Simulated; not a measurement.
**Ba2Hg: a trial structure relaxed**

The task: take a trial cell of Ba2Hg to zero force and stress.

Method: DFT PBE, scalar-relativistic, plane waves, PAW.

**1. The system as given**

It takes space group P4/mmm (No. 123, tetragonal). The conventional cell has a = 5.365 Å, b = 5.365 Å, c = 4.826 Å, α = 90.00°, β = 90.00°, γ = 90.00°. Around Ba (site symmetry mmm) lie 2 Hg at 2.68 Å. Around Hg (site symmetry 4/mmm) lie 4 Ba at 2.68 Å.

Structure file:

```cif
data_structure
_symmetry_space_group_name_H-M 'P4/mmm'
_symmetry_Int_Tables_number 123
_cell_length_a 5.3645
_cell_length_b 5.3645
_cell_length_c 4.8262
_cell_angle_alpha 90.000
_cell_angle_beta 90.000
_cell_angle_gamma 90.000
_cell_volume 138.89
loop_
_atom_site_label
_atom_site_type_symbol
_atom_site_symmetry_multiplicity
_atom_site_Wyckoff_symbol
_atom_site_fract_x
_atom_site_fract_y
_atom_site_fract_z
_atom_site_occupancy
Ba1 Ba 2 e 0.00000 0.50000 0.50000 1
Hg1 Hg 1 d 0.50000 0.50000 0.50000 1
```

A structure generator made this guess: random cell by space group and Wyckoff sites (P4/mmm, No. 123). Its size is a rough estimate.

**2. Probe: one point on a coarse mesh**

Input file input.yaml:

```yaml
crystal:
  lattice:
    - [5.36451811, 0.0, 0.0]
    - [0.0, 5.36451811, 0.0]
    - [0.0, 0.0, 4.82616581]
  atoms:
    - { symbol: Ba, position: [0.0, 0.5, 0.5] }
    - { symbol: Ba, position: [0.5, 0.0, 0.5] }
    - { symbol: Hg, position: [0.5, 0.5, 0.5] }
basis:
  ecutwfc: 420
kpoints:
  mp_grid: { grid: [4, 4, 4] }
hamiltonian:
  xc: pbe
scf:
  occupations: { method: gaussian, width: 0.1 }
  lower_state_search: "off"
output:
  forces: true
  stress: true
  eigenvalues: true
```

Started as:

```console
> dft run input.yaml --threads 1 --pin off --max-ram 2048MiB --backend cpu --events-out ev --progress --plain --runs-dir out
```

The log of the run:

```text
[... 33 lines left out ...]
SCF 1 converged in 8 iterations: F = -25708.707605 eV  dr2 = 6.80e-8
SCF converged after 8 iterations
Free energy (F): -25708.707605 eV
Harris-Foulkes:  -25708.707605 eV  (|F-HF|=8.67e-9)
Internal energy: -25708.679009 eV  (E = F + TS)
E sigma→0 (E₀):  -25708.693307 eV
Entropy (-TS):   -0.028596 eV (-9.532 meV/atom)
Fermi energy:    7.874704 eV
--- Per-component energies (eV) ---
  E_band       = -697.511326
  E_kinetic    = 957.742619
  E_local      = -5475.934819  (includes V_loc(G=0)·N_el)
  E_nonlocal   = 185.684509
  E_hartree    = 2345.751401
  E_xc         = -561.935260
  E_vxc        = -541.052091  (∫ρ·V_xc dr)
  E_paw        = -20397.328596  (= ΣΔE_a)
  E_vpaw       = -515.466774  (= ΣTr[D̂ρ^β])
  E_aug_tail   = 0.000904  (compensation charges beyond the density's cutoff)
  E_ewald      = -2762.659767
  E_smearing   = -0.028596  (= −TS)
  E_closure    = -0.000000  (closes the sum)
  Σ components = -25708.707605   (vs F -25708.707605, Δ=0.00e0)
--- Forces (eV/Å), atoms counted from 1 ---
  atom   1  Ba     0.00000000    -0.00000000     0.00000000
  atom   2  Ba    -0.00000000    -0.00000000     0.00000000
  atom   3  Hg     0.00000000     0.00000000     0.00000000
  max |Σ_I F_I| component: 1.53e-28 eV/Å
--- Stress (GPa, compression-positive) ---
       23.664891       0.000000       0.000000
        0.000000      23.664891       0.000000
        0.000000       0.000000      -1.462801
  P = ⅓ Tr σ = 15.2890 GPa (152.890 kbar)
--- Band table (eV; the first three rows and the last of 18) ---
  k-point 0: bands = ["-109.0899", "-57.6797", "-57.6797", "-57.2466", "-20.9667", "-20.7571", "-6.9181", "-6.9181", "-6.0489", "-5.8010", "-5.8010", "-5.7884", "-1.7565", "-1.7338", "-1.0132", "-0.9916", "-0.9916", "1.6218", "6.1911", "8.0523", "8.8517", "9.8702", "10.2521", "10.2521"]
  k-point 1: bands = ["-109.0899", "-57.6797", "-57.6797", "-57.2466", "-20.9643", "-20.7551", "-6.9118", "-6.9118", "-6.1139", "-5.8358", "-5.7972", "-5.7972", "-1.7560", "-1.7322", "-1.0048", "-1.0048", "-1.0036", "1.7860", "6.5139", "7.8808", "8.9172", "9.3646", "9.3646", "10.1702"]
  k-point 2: bands = ["-109.0899", "-57.6797", "-57.6797", "-57.2466", "-20.9618", "-20.7530", "-6.9055", "-6.9055", "-6.1772", "-5.8824", "-5.7934", "-5.7934", "-1.7554", "-1.7306", "-1.0181", "-1.0181", "-0.9946", "1.9648", "6.9878", "7.3941", "8.9246", "8.9246", "8.9879", "10.3796"]
  k-point 17: bands = ["-109.0899", "-57.6796", "-57.6796", "-57.2466", "-20.8140", "-20.8140", "-8.0271", "-7.0894", "-6.7870", "-6.0956", "-6.0956", "-5.4929", "-1.1848", "-0.7370", "-0.7370", "-0.2134", "0.3436", "5.7489", "5.9474", "6.7707", "6.7707", "7.3496", "9.9188", "9.9188"]
```

It took 3.3 s on 1 thread of Arm Neoverse V2, shared host; peak memory 0.38 GiB.

Read-out: pressure 15.3 GPa, largest force 0.00 eV/Å, gap on this mesh none (metal). A guess like this is first relaxed loosely on the coarse mesh.

**3. Coarse relaxation**

input.yaml: that of step 2 with these lines changed.

```diff
@@ -22 +22,6 @@
   eigenvalues: true
+relax:
+  adjacent_minimum: "off"
+  f_tol: 0.04
+  max_steps: 70
+  cell: { stress_tol: 0.4 }
```

Started as:

```console
> dft run input.yaml --threads 1 --pin off --max-ram 2048MiB --backend cpu --events-out ev --progress --plain --runs-dir out
```

The log of the run:

```text
Warning: RAYON_NUM_THREADS=1 ignored (pool sized by the plan → 1); use --threads N
Engine: dft, aarch64-unknown-linux-gnu
Pseudopotentials: kind: paw
Pseudopotential: Ba, paw, valence charge 10, recommended cutoff 420 eV (normal), Ba.paw
Pseudopotential: Hg, paw, valence charge 20, recommended cutoff 420 eV (normal), Hg.paw
Functional definition: PBE
  parameter kappa = 0.804
  parameter beta = 0.06672455060314922
  exchange = pbe_x(kappa = kappa, mu = beta*pi^2/3)
  correlation = pbe_c(beta = beta)
Crystal: 3 atoms, lattice volume = 138.888 Å³
Basis set: ecut = 420 eV, 2673 PW (Γ), exchange–correlation on 72×72×72 points (8 copies of the dense FFT grid, shifted against one another)
Bands: 24, of which v1, the nominal top of the filled ones, is band 20 counted from 1 (19 counted from 0)
Symmetry: 16 space group operations
Space group: P4/mmm (ITA 123), of the structure as read, at distance tolerance 5.2e-5 Å
k-points: 18 of 64
Non-local potential: Ba, projectors of the file, l = 0: 3, l = 1: 2, l = 2: 2, l = 3: 2
Non-local potential: Hg, projectors of the file, l = 0: 3, l = 1: 2, l = 2: 2, l = 3: 1
PAW form: soft (Blöchl's): semilocal exchange-correlation on the pseudo side does not see the compensation charge
PAW one-centre angular grid: Ba, 194 points (default); XC on 64 Gauss nodes
PAW one-centre angular grid: Hg, 590 points (default); XC on 64 Gauss nodes
Initial density: superposition of atomic densities (neutral atoms: chi_scale 0, normalization atom), corrected by the library's trained network
Initial wavefunctions: pseudopotential atomic-orbital guess
Functional: x = pbe(κ = 0.804, μ = 0.2195149727645171), c = pbe(β = 0.06672455060314922)
SCF iter   1: F=—  HF=-25708.719115 eV  |F-HF|=—  |Δ(HF+E_count)|=         —  Δρ=5.00e-3  dr2=7.15e-2  ethr=1.77e-3  ⟨swp⟩=6.7  Hψ=2318  notcnv=0
preconditioner: auto → Kerker (q_TF=auto, 2.217 Å⁻¹)  [metal: Δε(μ)=0.010 eV  Ē_g=10.798 eV  σ=0.100 eV  W_gap=0.06  n_scr=26 (ndim 8)  ℏωp=16.7 eV  f_vac=0.000  D(μ)=5.36/eV (n_scr^D=40)]
SCF iter   2: F=—  HF=-25708.711805 eV  |F-HF|=—  |Δ(HF+E_count)|=   7.31e-3  Δρ=3.04e-3  dr2=3.38e-2  ethr=1.79e-4  ⟨swp⟩=1.6  Hψ=651  notcnv=0
SCF iter   3: F=—  HF=-25708.707601 eV  |F-HF|=—  |Δ(HF+E_count)|=   4.20e-3  Δρ=8.58e-4  dr2=2.75e-3  ethr=8.44e-5  ⟨swp⟩=1.9  Hψ=585  notcnv=0
SCF iter   4: F=—  HF=-25708.707556 eV  |F-HF|=—  |Δ(HF+E_count)|=   4.55e-5  Δρ=3.98e-4  dr2=5.02e-4  ethr=6.87e-6  ⟨swp⟩=2.4  Hψ=761  notcnv=0
SCF iter   5: F=—  HF=-25708.707612 eV  |F-HF|=—  |Δ(HF+E_count)|=   5.67e-5  Δρ=1.12e-4  dr2=3.36e-5  ethr=1.26e-6  ⟨swp⟩=2.3  Hψ=794  notcnv=0
SCF iter   6: F=—  HF=-25708.707602 eV  |F-HF|=—  |Δ(HF+E_count)|=   9.96e-6  Δρ=4.26e-5  dr2=4.33e-6  ethr=8.39e-8  ⟨swp⟩=2.4  Hψ=778  notcnv=0
SCF iter   7: F=—  HF=-25708.707605 eV  |F-HF|=—  |Δ(HF+E_count)|=   2.69e-6  Δρ=1.41e-5  dr2=5.09e-7  ethr=1.08e-8  ⟨swp⟩=2.3  Hψ=794  notcnv=0
SCF iter   8: F=-25708.707605 eV  HF=-25708.707605 eV  |F-HF|=8.97e-9  |Δ(HF+E_count)|=   2.72e-7  Δρ=4.18e-6  dr2=6.83e-8  ethr=2.50e-10  ⟨swp⟩=7.9  Hψ=2466  notcnv=0
SCF 1 converged in 8 iterations: F = -25708.707605 eV  dr2 = 6.83e-8
relax step   1: F+E_penalty+E_count = -25708.70760532 eV  Δ(F+E_penalty+E_count) = +0.000e0 eV  max|allowed force component| = 4.523e-29 eV/Å  Δτ_max = 0.0000 Å  P = +15.289 GPa  Ω = 138.888 Å³  (8 SCF iters, dr2 threshold 1.00e-7 eV, accepted)
Crystal: 3 atoms, lattice volume = 152.235 Å³
Basis set: ecut = 420 eV, 2997 PW (Γ), exchange–correlation on 72×72×72 points (8 copies of the dense FFT grid, shifted against one another)
Initial density: handed on by an earlier stage of this run
Initial wavefunctions: those handed on with the density
iter 1 solved again at ethr=2.47e-4 eV; its pass at ethr=3.10e-3 eV (dr2=9.87e-2 eV) is discarded
SCF iter   1: F=—  HF=-25710.340300 eV  |F-HF|=—  |Δ(HF+E_count)|=         —  Δρ=5.20e-3  dr2=1.00e-1  ethr=2.47e-4  ⟨swp⟩=2.0  Hψ=3027  notcnv=0
preconditioner: auto → Kerker (q_TF=auto, 2.183 Å⁻¹)  [metal: Δε(μ)=0.074 eV  Ē_g=10.657 eV  σ=0.100 eV  W_gap=0.36  n_scr=26 (ndim 8)  ℏωp=15.9 eV  f_vac=0.001  D(μ)=5.85/eV (n_scr^D=48)]
SCF iter   2: F=—  HF=-25710.321477 eV  |F-HF|=—  |Δ(HF+E_count)|=   1.88e-2  Δρ=2.70e-3  dr2=2.64e-2  ethr=2.47e-4  ⟨swp⟩=2.2  Hψ=567  notcnv=0
SCF iter   3: F=—  HF=-25710.316826 eV  |F-HF|=—  |Δ(HF+E_count)|=   4.65e-3  Δρ=7.79e-4  dr2=2.96e-3  ethr=6.60e-5  ⟨swp⟩=2.1  Hψ=797  notcnv=0
SCF iter   4: F=—  HF=-25710.316507 eV  |F-HF|=—  |Δ(HF+E_count)|=   3.19e-4  Δρ=2.62e-4  dr2=4.45e-4  ethr=7.41e-6  ⟨swp⟩=1.9  Hψ=675  notcnv=0
SCF iter   5: F=—  HF=-25710.316494 eV  |F-HF|=—  |Δ(HF+E_count)|=   1.27e-5  Δρ=7.91e-5  dr2=1.50e-5  ethr=1.11e-6  ⟨swp⟩=2.1  Hψ=757  notcnv=0
SCF iter   6: F=—  HF=-25710.316523 eV  |F-HF|=—  |Δ(HF+E_count)|=   2.84e-5  Δρ=2.11e-5  dr2=1.35e-6  ethr=3.74e-8  ⟨swp⟩=2.2  Hψ=796  notcnv=0
SCF iter   7: F=-25710.316524 eV  HF=-25710.316524 eV  |F-HF|=1.38e-8  |Δ(HF+E_count)|=   7.88e-7  Δρ=7.23e-6  dr2=2.11e-7  ethr=7.50e-10  ⟨swp⟩=8.6  Hψ=2566  notcnv=0
SCF 2 converged in 7 iterations: F = -25710.316524 eV  dr2 = 2.11e-7
relax step   2: F+E_penalty+E_count = -25710.31652366 eV  Δ(F+E_penalty+E_count) = -1.609e0 eV  max|allowed force component| = 8.730e-29 eV/Å  Δτ_max = 0.0000 Å  P = +9.007 GPa  Ω = 152.235 Å³  energy of the carried Pulay correction = -9.778e-4 eV  (7 SCF iters, dr2 threshold 3.00e-7 eV, accepted)
Crystal: 3 atoms, lattice volume = 165.029 Å³
Basis set: ecut = 420 eV, 3219 PW (Γ), exchange–correlation on 72×72×72 points (8 copies of the dense FFT grid, shifted against one another)
iter 1 solved again at ethr=2.50e-4 eV; its pass at ethr=3.10e-3 eV (dr2=9.99e-2 eV) is discarded
SCF iter   1: F=—  HF=-25711.340562 eV  |F-HF|=—  |Δ(HF+E_count)|=         —  Δρ=4.89e-3  dr2=1.02e-1  ethr=2.50e-4  ⟨swp⟩=2.3  Hψ=3287  notcnv=0
preconditioner: auto → Kerker (q_TF=auto, 2.154 Å⁻¹)  [metal: Δε(μ)=0.083 eV  Ē_g=10.409 eV  σ=0.100 eV  W_gap=0.40  n_scr=30 (ndim 8)  ℏωp=15.3 eV  f_vac=0.000  D(μ)=4.67/eV (n_scr^D=30)]
SCF iter   2: F=—  HF=-25711.322267 eV  |F-HF|=—  |Δ(HF+E_count)|=   1.83e-2  Δρ=2.56e-3  dr2=3.11e-2  ethr=2.50e-4  ⟨swp⟩=2.3  Hψ=571  notcnv=0
SCF iter   3: F=—  HF=-25711.317584 eV  |F-HF|=—  |Δ(HF+E_count)|=   4.68e-3  Δρ=7.95e-4  dr2=2.87e-3  ethr=7.78e-5  ⟨swp⟩=2.1  Hψ=751  notcnv=0
SCF iter   4: F=—  HF=-25711.317347 eV  |F-HF|=—  |Δ(HF+E_count)|=   2.37e-4  Δρ=4.21e-4  dr2=4.81e-4  ethr=7.18e-6  ⟨swp⟩=2.1  Hψ=838  notcnv=0
SCF iter   5: F=—  HF=-25711.317363 eV  |F-HF|=—  |Δ(HF+E_count)|=   1.57e-5  Δρ=3.42e-4  dr2=2.33e-4  ethr=1.20e-6  ⟨swp⟩=3.0  Hψ=833  notcnv=0
SCF iter   6: F=—  HF=-25711.317417 eV  |F-HF|=—  |Δ(HF+E_count)|=   5.39e-5  Δρ=3.19e-5  dr2=3.76e-6  ethr=5.83e-7  ⟨swp⟩=2.3  Hψ=781  notcnv=0
SCF iter   7: F=—  HF=-25711.317418 eV  |F-HF|=—  |Δ(HF+E_count)|=   5.86e-7  Δρ=1.96e-5  dr2=7.37e-7  ethr=9.39e-9  ⟨swp⟩=3.3  Hψ=848  notcnv=0
SCF iter   8: F=-25711.317418 eV  HF=-25711.317418 eV  |F-HF|=2.56e-8  |Δ(HF+E_count)|=   4.06e-8  Δρ=4.84e-6  dr2=9.55e-8  ethr=7.50e-10  ⟨swp⟩=8.9  Hψ=2839  notcnv=0
SCF 3 converged in 8 iterations: F = -25711.317418 eV  dr2 = 9.55e-8
relax step   3: F+E_penalty+E_count = -25711.31741759 eV  Δ(F+E_penalty+E_count) = -1.001e0 eV  max|allowed force component| = 4.099e-28 eV/Å  Δτ_max = 0.0000 Å  P = +5.050 GPa  Ω = 165.029 Å³  energy of the carried Pulay correction = -1.845e-3 eV  (8 SCF iters, dr2 threshold 3.00e-7 eV, accepted)
[... 13 lines left out ...]
relax step   4: F+E_penalty+E_count = -25711.87981930 eV  Δ(F+E_penalty+E_count) = -5.624e-1 eV  max|allowed force component| = 3.208e-29 eV/Å  Δτ_max = 0.0000 Å  P = +2.159 GPa  Ω = 177.207 Å³  energy of the carried Pulay correction = -2.616e-3 eV  (8 SCF iters, dr2 threshold 3.00e-7 eV, accepted)
[... 13 lines left out ...]
relax step   5: F+E_penalty+E_count = -25712.10001037 eV  Δ(F+E_penalty+E_count) = -2.202e-1 eV  max|allowed force component| = 1.394e-29 eV/Å  Δτ_max = 0.0000 Å  P = +0.535 GPa  Ω = 182.994 Å³  energy of the carried Pulay correction = -2.995e-3 eV  (8 SCF iters, dr2 threshold 3.00e-7 eV, accepted)
[... 13 lines left out ...]
relax step   6: F+E_penalty+E_count = -25712.16201176 eV  Δ(F+E_penalty+E_count) = -6.200e-2 eV  max|allowed force component| = 6.206e-29 eV/Å  Δτ_max = 0.0000 Å  P = -0.146 GPa  Ω = 180.051 Å³  energy of the carried Pulay correction = -2.874e-3 eV  (8 SCF iters, dr2 threshold 3.00e-7 eV, accepted)
[... 15 lines left out ...]
relax step   7: F+E_penalty+E_count = -25712.16849384 eV  Δ(F+E_penalty+E_count) = -6.482e-3 eV  max|allowed force component| = 2.630e-30 eV/Å  Δτ_max = 0.0000 Å  P = -0.177 GPa  Ω = 175.540 Å³  energy of the carried Pulay correction = -2.634e-3 eV  (10 SCF iters, accepted)
[... 12 lines left out ...]
relax step   8: F+E_penalty+E_count = -25712.27015177 eV  Δ(F+E_penalty+E_count) = -1.017e-1 eV  max|allowed force component| = 7.363e-30 eV/Å  Δτ_max = 0.0000 Å  P = +0.741 GPa  Ω = 175.540 Å³  stress off target by 1.10e0 GPa  SCF on the basis re-selected at this cell (its energy is not comparable with the rows above)  (7 SCF iters)
[... 13 lines left out ...]
relax step   9: F+E_penalty+E_count = -25712.29952491 eV  Δ(F+E_penalty+E_count) = -2.937e-2 eV  max|allowed force component| = 2.261e-29 eV/Å  Δτ_max = 0.0000 Å  P = -0.007 GPa  Ω = 185.544 Å³  energy of the carried Pulay correction = -5.563e-4 eV  (7 SCF iters, dr2 threshold 3.00e-7 eV, accepted)
iter 1 solved again at ethr=4.29e-7 eV; its pass at ethr=3.10e-3 eV (dr2=1.71e-4 eV) is discarded
SCF iter   1: F=—  HF=-25712.299125 eV  |F-HF|=—  |Δ(HF+E_count)|=         —  Δρ=1.53e-4  dr2=2.03e-6  ethr=4.29e-7  ⟨swp⟩=3.8  Hψ=3554  notcnv=0
preconditioner: auto → Kerker (q_TF=auto, 2.113 Å⁻¹)  [metal: Δε(μ)=0.038 eV  Ē_g=6.025 eV  σ=0.100 eV  W_gap=0.21  n_scr=38 (ndim 8)  ℏωp=10.9 eV  f_vac=0.000  D(μ)=7.19/eV (n_scr^D=62)]
SCF iter   2: F=—  HF=-25712.299757 eV  |F-HF|=—  |Δ(HF+E_count)|=   6.32e-4  Δρ=7.76e-5  dr2=4.16e-7  ethr=5.08e-9  ⟨swp⟩=2.1  Hψ=800  notcnv=0
SCF iter   3: F=—  HF=-25712.299960 eV  |F-HF|=—  |Δ(HF+E_count)|=   2.03e-4  Δρ=8.10e-6  dr2=2.03e-8  ethr=1.04e-9  ⟨swp⟩=2.0  Hψ=699  notcnv=0
SCF iter   4: F=—  HF=-25712.299962 eV  |F-HF|=—  |Δ(HF+E_count)|=   2.01e-6  Δρ=8.19e-7  dr2=5.29e-9  ethr=5.07e-11  ⟨swp⟩=2.1  Hψ=798  notcnv=0
SCF iter   5: F=-25712.299962 eV  HF=-25712.299962 eV  |F-HF|=2.36e-10  |Δ(HF+E_count)|=  3.17e-10  Δρ=3.42e-7  dr2=1.06e-9  ethr=4.80e-12  ⟨swp⟩=5.1  Hψ=1817  notcnv=0
SCF 10 converged in 5 iterations: F = -25712.299962 eV  dr2 = 1.06e-9
relax step  10: F+E_penalty+E_count = -25712.29996216 eV  Δ(F+E_penalty+E_count) = -4.372e-4 eV  max|allowed force component| = 6.101e-29 eV/Å  Δτ_max = 0.0000 Å  P = -0.011 GPa  Ω = 185.544 Å³  stress off target by 1.52e-1 GPa  SCF on the basis re-selected at this cell (its energy is not comparable with the rows above)  (5 SCF iters)
basis re-selected at this cell: Δ(F+E_penalty+E_count) = -4.372e-4 eV, ΔP = -0.004 GPa vs the last step (what re-selecting the basis moved, of the pressure what is left beyond the Pulay correction that the steps carried, after the strain that the cell walked since its last selection, with what the two solves' SCF thresholds leave and, on support functions, any second-order correction that the steps lacked; it is no measure of the basis error at this ecutwfc). This SCF's stress stands 1.52e-1 GPa from its target on what of the cell is left free (relax.cell.stress_tol is 4.00e-1 GPa) and its largest allowed force component is 6.10e-29 eV/Å (relax.f_tol is 4.00e-2 eV/Å): within both
SCF converged after 5 iterations
Free energy (F): -25712.299962 eV
Harris-Foulkes:  -25712.299962 eV  (|F-HF|=2.36e-10)
Internal energy: -25712.264041 eV  (E = F + TS)
E sigma→0 (E₀):  -25712.282002 eV
Entropy (-TS):   -0.035921 eV (-11.974 meV/atom)
Fermi energy:    5.541252 eV
--- Per-component energies (eV) ---
  E_band       = -769.024557
  E_kinetic    = 937.275603
  E_local      = -5607.533189  (includes V_loc(G=0)·N_el)
  E_nonlocal   = 185.024710
  E_hartree    = 2379.878801
  E_xc         = -553.551346
  E_vxc        = -529.432916  (∫ρ·V_xc dr)
  E_paw        = -20396.131399  (= ΣΔE_a)
  E_vpaw       = -514.118460  (= ΣTr[D̂ρ^β])
  E_aug_tail   = 0.000921  (compensation charges beyond the density's cutoff)
  E_ewald      = -2657.228142
  E_smearing   = -0.035921  (= −TS)
  E_closure    = 0.000000  (closes the sum)
  Σ components = -25712.299962   (vs F -25712.299962, Δ=0.00e0)
--- Forces (eV/Å), atoms counted from 1 ---
  atom   1  Ba     0.00000000    -0.00000000     0.00000000
  atom   2  Ba    -0.00000000     0.00000000     0.00000000
  atom   3  Hg     0.00000000     0.00000000     0.00000000
  max |Σ_I F_I| component: 8.20e-29 eV/Å
--- Stress (GPa, compression-positive) ---
        0.059727      -0.000000       0.000000
       -0.000000       0.059727       0.000000
        0.000000       0.000000      -0.151528
  P = ⅓ Tr σ = -0.0107 GPa (-0.107 kbar)
--- Band table (eV; the first three rows and the last of 18) ---
  k-point 0: bands = ["-109.9293", "-58.3937", "-58.3937", "-58.2745", "-23.7842", "-23.7714", "-9.0232", "-9.0232", "-8.8869", "-8.8869", "-8.7707", "-8.7505", "-2.0281", "-1.9031", "-1.7940", "-1.6525", "-1.6525", "0.0168", "4.0692", "5.5063", "5.7019", "6.0304", "6.2387", "6.2387"]
  k-point 1: bands = ["-109.9293", "-58.3937", "-58.3937", "-58.2746", "-23.7676", "-23.7549", "-9.0095", "-8.9950", "-8.9950", "-8.9812", "-8.8630", "-8.8630", "-2.0219", "-1.8952", "-1.7352", "-1.7024", "-1.7024", "0.4506", "4.6904", "6.0609", "6.0609", "6.1488", "6.3112", "6.9439"]
  k-point 2: bands = ["-109.9293", "-58.3937", "-58.3937", "-58.2748", "-23.7508", "-23.7384", "-9.2330", "-9.1979", "-8.9665", "-8.9665", "-8.8387", "-8.8387", "-2.0157", "-1.8873", "-1.7518", "-1.7518", "-1.6834", "1.0590", "5.1227", "5.7340", "5.7340", "5.7471", "6.6893", "7.1639"]
  k-point 17: bands = ["-109.9293", "-58.3937", "-58.3937", "-58.2748", "-23.7438", "-23.7438", "-9.2166", "-9.2166", "-9.0275", "-8.9943", "-8.8517", "-8.8509", "-1.8441", "-1.7880", "-1.7239", "-1.7239", "-1.5243", "1.9810", "4.2140", "5.1125", "5.1125", "5.1158", "7.2756", "7.3521"]
--- Relaxed structure (8 steps of the walk, 8 accepted, 2 SCFs on fresh bases) ---
  F+E_penalty+E_count = -25712.29996216 eV   max|allowed force component| = 6.101e-29 eV/Å   (the final SCF, on the basis selected at the relaxed cell)
  cell:  # Å, volume = 185.5436 Å³
    - [6.6911364073026265, -1.1571188581656085e-32, 0.0]
    - [-1.1571188581656085e-32, 6.6911364073026265, 0.0]
    - [0.0, 0.0, 4.144251941788719]
  atoms:
    - { symbol: Ba, position: [-1.8811425144176092e-34, 0.5, 0.5] }
    - { symbol: Ba, position: [0.5, 1.4933953963591215e-34, 0.5] }
    - { symbol: Hg, position: [0.5, 0.5, 0.5] }
```

Wall time 42 s (1 thread of Arm Neoverse V2, shared host); peak memory 0.42 GiB.

The steps of the relaxation:

| step | energy from step 1 (eV/cell) | largest force component (eV/Å) | pressure (GPa) | volume (Å³) |
| --- | --- | --- | --- | --- |
| 1 | 0.0000 | 0.0000 | 15.29 | 138.89 |
| 2 | -1.6089 | 0.0000 | 9.01 | 152.23 |
| 3 | -2.6098 | 0.0000 | 5.05 | 165.03 |
| 4 | -3.1722 | 0.0000 | 2.16 | 177.21 |
| 5 | -3.3924 | 0.0000 | 0.54 | 182.99 |
| 6 | -3.4544 | 0.0000 | -0.15 | 180.05 |
| 7 | -3.4609 | 0.0000 | -0.18 | 175.54 |
| 8 | -3.5625 | 0.0000 | 0.74 | 175.54 |
| 9 | -3.5919 | 0.0000 | -0.01 | 185.54 |
| 10 | -3.5924 | 0.0000 | -0.01 | 185.54 |

Step 1 is the start. Steps 8, 10 each repeat the geometry before them on a plane-wave basis chosen anew, so the energy can jump there without any move.

|  | before | after | change |
| --- | --- | --- | --- |
| a (Å) | 5.365 | 6.691 | +24.7 % |
| b (Å) | 5.365 | 6.691 | +24.7 % |
| c (Å) | 4.826 | 4.144 | -14.1 % |
| volume (Å³/atom) | 46.30 | 61.85 | +33.6 % |
| shortest distance (Å) | 2.682 | 3.346 | +24.7 % |
| space group (0.01 Å) | P4/mmm | P4/mmm | same |

The run keeps the 16 symmetry operations of the start, so it could not have lowered the symmetry.

[end of part 1 of 2]
